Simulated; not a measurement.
**TiB (F-43m): cell relaxations under several functionals from a Python script**

Wanted for TiB (F-43m): cell relaxations under several functionals.

All numbers are computed with an electronic-structure code, driven from Python. The levels of theory stand in the script.

### Step 1. The structure

It takes space group F-43m (No. 216, cubic). Conventional cell: a = 4.202 Å, b = 4.202 Å, c = 4.202 Å, α = 90.00°, β = 90.00°, γ = 90.00°. Ti (site symmetry -43m) has 4 B at 1.82 Å as nearest neighbours. Around B (site symmetry -43m) lie 4 Ti at 1.82 Å.

No structure file is read: the coordinates are typed or built in the script.

### Step 2. The code

tib_lattice.py

```python
import warnings

import dft as az
import numpy as np
from pymatgen.core import Lattice, Structure
from pymatgen.io.ase import AseAtomsAdaptor

config = {
    "kgrid": (12, 12, 12),
    "filling": "Marzari-Vanderbilt",
    "sigma": 0.15,
    "force_tol": 0.05,
}

def edges_and_angles(cell):
    cell = np.asarray(cell)
    a, b, c = np.linalg.norm(cell, axis=1)
    cosines = cell[1] @ cell[2] / (b * c), cell[0] @ cell[2] / (a * c), cell[0] @ cell[1] / (a * b)
    return (a, b, c, *np.degrees(np.arccos(cosines)))

warnings.simplefilter("ignore", az.DeckWarning)

pmg_structure = Structure(
    Lattice([(0.0, 2.101, 2.101), (2.101, 0.0, 2.101), (2.101, 2.101, 0.0)]),
    ["Ti", "B"],
    [
        (0.25, 0.25, 0.25),
        (0.0, 0.0, 0.0),
    ],
)
cell = az.Crystal.from_ase(AseAtomsAdaptor.get_atoms(pmg_structure))

model = (
    cell.calculation()
    .basis(12 * az.Ha)
    .accuracy("medium")
    .kpoints(*config["kgrid"])
    .occupations(config["filling"], width=config["sigma"])
    .relax(cell=True, force_tolerance=config["force_tol"], max_steps=40, max_displacement=0.05)
)

levels = [("rpbe", "none"), ("revpbe", "d3bj"), ("r2scan", "d4")]
print("level            a       b       c    alpha   beta  gamma  V/atom  steps")
for name, dispersion in levels:
    seen = []
    run = model.functional(name, dispersion=dispersion).session().plan()
    res = run.execute(on_event=lambda e: seen.append(e) if e["event"] == "relax_step" else None)
    cell = res.lattice.cell_ang
    label = name if dispersion == "none" else f"{name}+{dispersion}"
    print("{:13s} {:7.4f} {:7.4f} {:7.4f} {:6.2f} {:6.2f} {:6.2f}".format(label, *edges_and_angles(cell)), f"{abs(np.linalg.det(cell)) / len(res.lattice.sites):7.3f} {len(seen):5d}")
```

### Step 3. The run

Started as:

```bash
$ python tib_lattice.py
```

What it wrote:

```text
level            a       b       c    alpha   beta  gamma  V/atom  steps
rpbe           3.5388  3.5388  3.5388  60.00  60.00  60.00  15.668    16
revpbe+d3bj    3.4510  3.4510  3.4510  60.00  60.00  60.00  14.531    16
r2scan+d4      3.4946  3.4946  3.4946  60.00  60.00  60.00  15.089    17
```

Run time: 99 s. Hardware: 1 thread of Arm Neoverse V1, shared host; peak memory 0.53 GiB.

Lines on the test bed's own set-up are left out of the output.

### Step 4. Run by run

The 3 runs, in the order started:

```
run  functional  dispersion  energy (eV/atom)  final volume (Å³/atom)  SCF cycles in all  CPU time (s)
  1        rpbe        none        -1329.8161                   15.67                 74            23
  2      revpbe        d3bj        -1329.6664                   14.53                 72            23
  3      r2scan          d4        -1329.8360                   15.09                104            52
```

Energies are free energies F = E - TS of the smeared occupations. Totals hang on method, basis and potentials, so only like runs compare.

### Step 5. How the relaxation of run 1 went

Step by step:

```csv
step,energy from step 1 (eV/cell),largest force component (eV/Å),pressure (GPa),volume (Å³)
1,0.0000,0.0000,124.75,18.55
2,-1.5645,0.0000,63.34,21.40
3,-2.2416,0.0000,15.57,24.52
4,-2.2768,0.0000,0.23,25.74
5,-2.2765,0.0000,0.00,25.76
6,-2.9664,0.0000,26.35,25.76
7,-3.1762,0.0000,12.39,28.03
8,-3.1773,0.0000,-0.11,30.39
9,-3.1782,0.0000,0.02,30.37
10,-3.3503,0.0000,3.14,30.37
11,-3.3475,0.0000,1.18,30.93
12,-3.3412,0.0000,-0.07,31.31
13,-3.3417,0.0000,0.00,31.29
14,-3.3598,0.0000,0.15,31.29
15,-3.3590,0.0000,0.00,31.34
16,-3.3597,0.0000,0.01,31.34
```

Step 1 is the start. Steps 6, 10, 14, 16 each repeat the geometry before them on a plane-wave basis chosen anew, so the energy can jump there without any move. The walk judges its steps with a correction for the finite basis (Pulay term) that this column leaves out, so accepted steps can climb here and lower ones be refused. The cutoff lies under the recommended one, as the log warns, so the cell and pressures carry a basis error.

Lengths and angles in the start's conventional setting:

|  | before | after | change |
| --- | --- | --- | --- |
| a (Å) | 4.202 | 5.005 | +19.1 % |
| b (Å) | 4.202 | 5.005 | +19.1 % |
| c (Å) | 4.202 | 5.005 | +19.1 % |
| volume (Å³/atom) | 9.27 | 15.67 | +68.9 % |
| shortest distance (Å) | 1.820 | 2.167 | +19.1 % |
| space group (0.01 Å) | F-43m | F-43m | same |

Forces and stress were held to the start's 24 operations: a distortion of lower symmetry was not tested.

### Step 6. How the relaxation of run 3 went

Step by step:

| step | E - E(step 1) (eV/cell) | largest force component (eV/Å) | pressure (GPa) | volume (Å³) |
| --- | --- | --- | --- | --- |
| 1 | 0.0000 | 0.0000 | 118.46 | 18.55 |
| 2 | -1.4729 | 0.0000 | 58.31 | 21.40 |
| 3 | -2.0690 | 0.0000 | 11.42 | 24.52 |
| 4 | -2.0852 | 0.0000 | 0.14 | 25.42 |
| 5 | -2.0850 | 0.0000 | 0.00 | 25.43 |
| 6 | -2.6816 | 0.0000 | 24.21 | 25.43 |
| 7 | -2.8550 | 0.0000 | 10.99 | 27.49 |
| 8 | -2.8122 | 0.0000 | -4.60 | 30.32 |
| 9 | -2.8569 | 0.0000 | 0.56 | 29.43 |
| 10 | -2.8535 | 0.0000 | 0.00 | 29.52 |
| 11 | -2.9907 | 0.0000 | 2.37 | 29.52 |
| 12 | -2.9878 | 0.0000 | 0.81 | 29.93 |
| 13 | -2.9852 | 0.0000 | 0.17 | 30.10 |
| 14 | -2.9844 | 0.0000 | 0.00 | 30.14 |
| 15 | -2.9952 | 0.0000 | 0.13 | 30.14 |
| 16 | -2.9946 | 0.0000 | 0.00 | 30.18 |
| 17 | -2.9952 | 0.0000 | 0.01 | 30.18 |

Step 1 is the start. Steps 6, 11, 15, 17 each repeat the geometry before them on a plane-wave basis chosen anew, so the energy can jump there without any move. The walk judges its steps with a correction for the finite basis (Pulay term) that this column leaves out, so accepted steps can climb here and lower ones be refused. The cutoff lies under the recommended one, as the log warns, so the cell and pressures carry a basis error.

Lengths and angles in the start's conventional setting:

|  | before | after | change |
| --- | --- | --- | --- |
| a (Å) | 4.202 | 4.942 | +17.6 % |
| b (Å) | 4.202 | 4.942 | +17.6 % |
| c (Å) | 4.202 | 4.942 | +17.6 % |
| volume (Å³/atom) | 9.27 | 15.09 | +62.7 % |
| shortest distance (Å) | 1.820 | 2.140 | +17.6 % |
| space group (0.01 Å) | F-43m | F-43m | same |

The run keeps the 24 symmetry operations of the start, so it could not have lowered the symmetry.

### Step 7. What came out

| quantity | value |
| --- | --- |
| runs compared | 3 |
| TiB (run 1): relaxed volume, space group | 15.67 Å³/atom, F-43m |
| TiB (run 2): relaxed volume, space group | 14.53 Å³/atom, F-43m |
| TiB (run 3): relaxed volume, space group | 15.09 Å³/atom, F-43m |

In words: Runs 1, 2, 3: each has a cutoff under the recommended one, so what rests on them isn't a property of the system. From smallest to largest: revPBE+D3BJ (14.53 Å³ an atom, +56.7 % against the start), r2SCAN+D4 (15.09 Å³ an atom, +62.7 % against the start) and RPBE (15.67 Å³ an atom, +68.9 % against the start). The spread is 7.8 % in volume. Notes:
- The cutoff lies under the one recommended for these potentials.
- The run is spin-unpolarised.
- Forces vanish by symmetry, so the ions can't move, and the end may be a saddle.
- The mesh is modest for a metal, so energies can be off by several to tens of meV an atom and pressures by half a GPa or more; differences at equal mesh fare better.
- Edges and angles that the script prints are those of the cell as typed, here a primitive one.
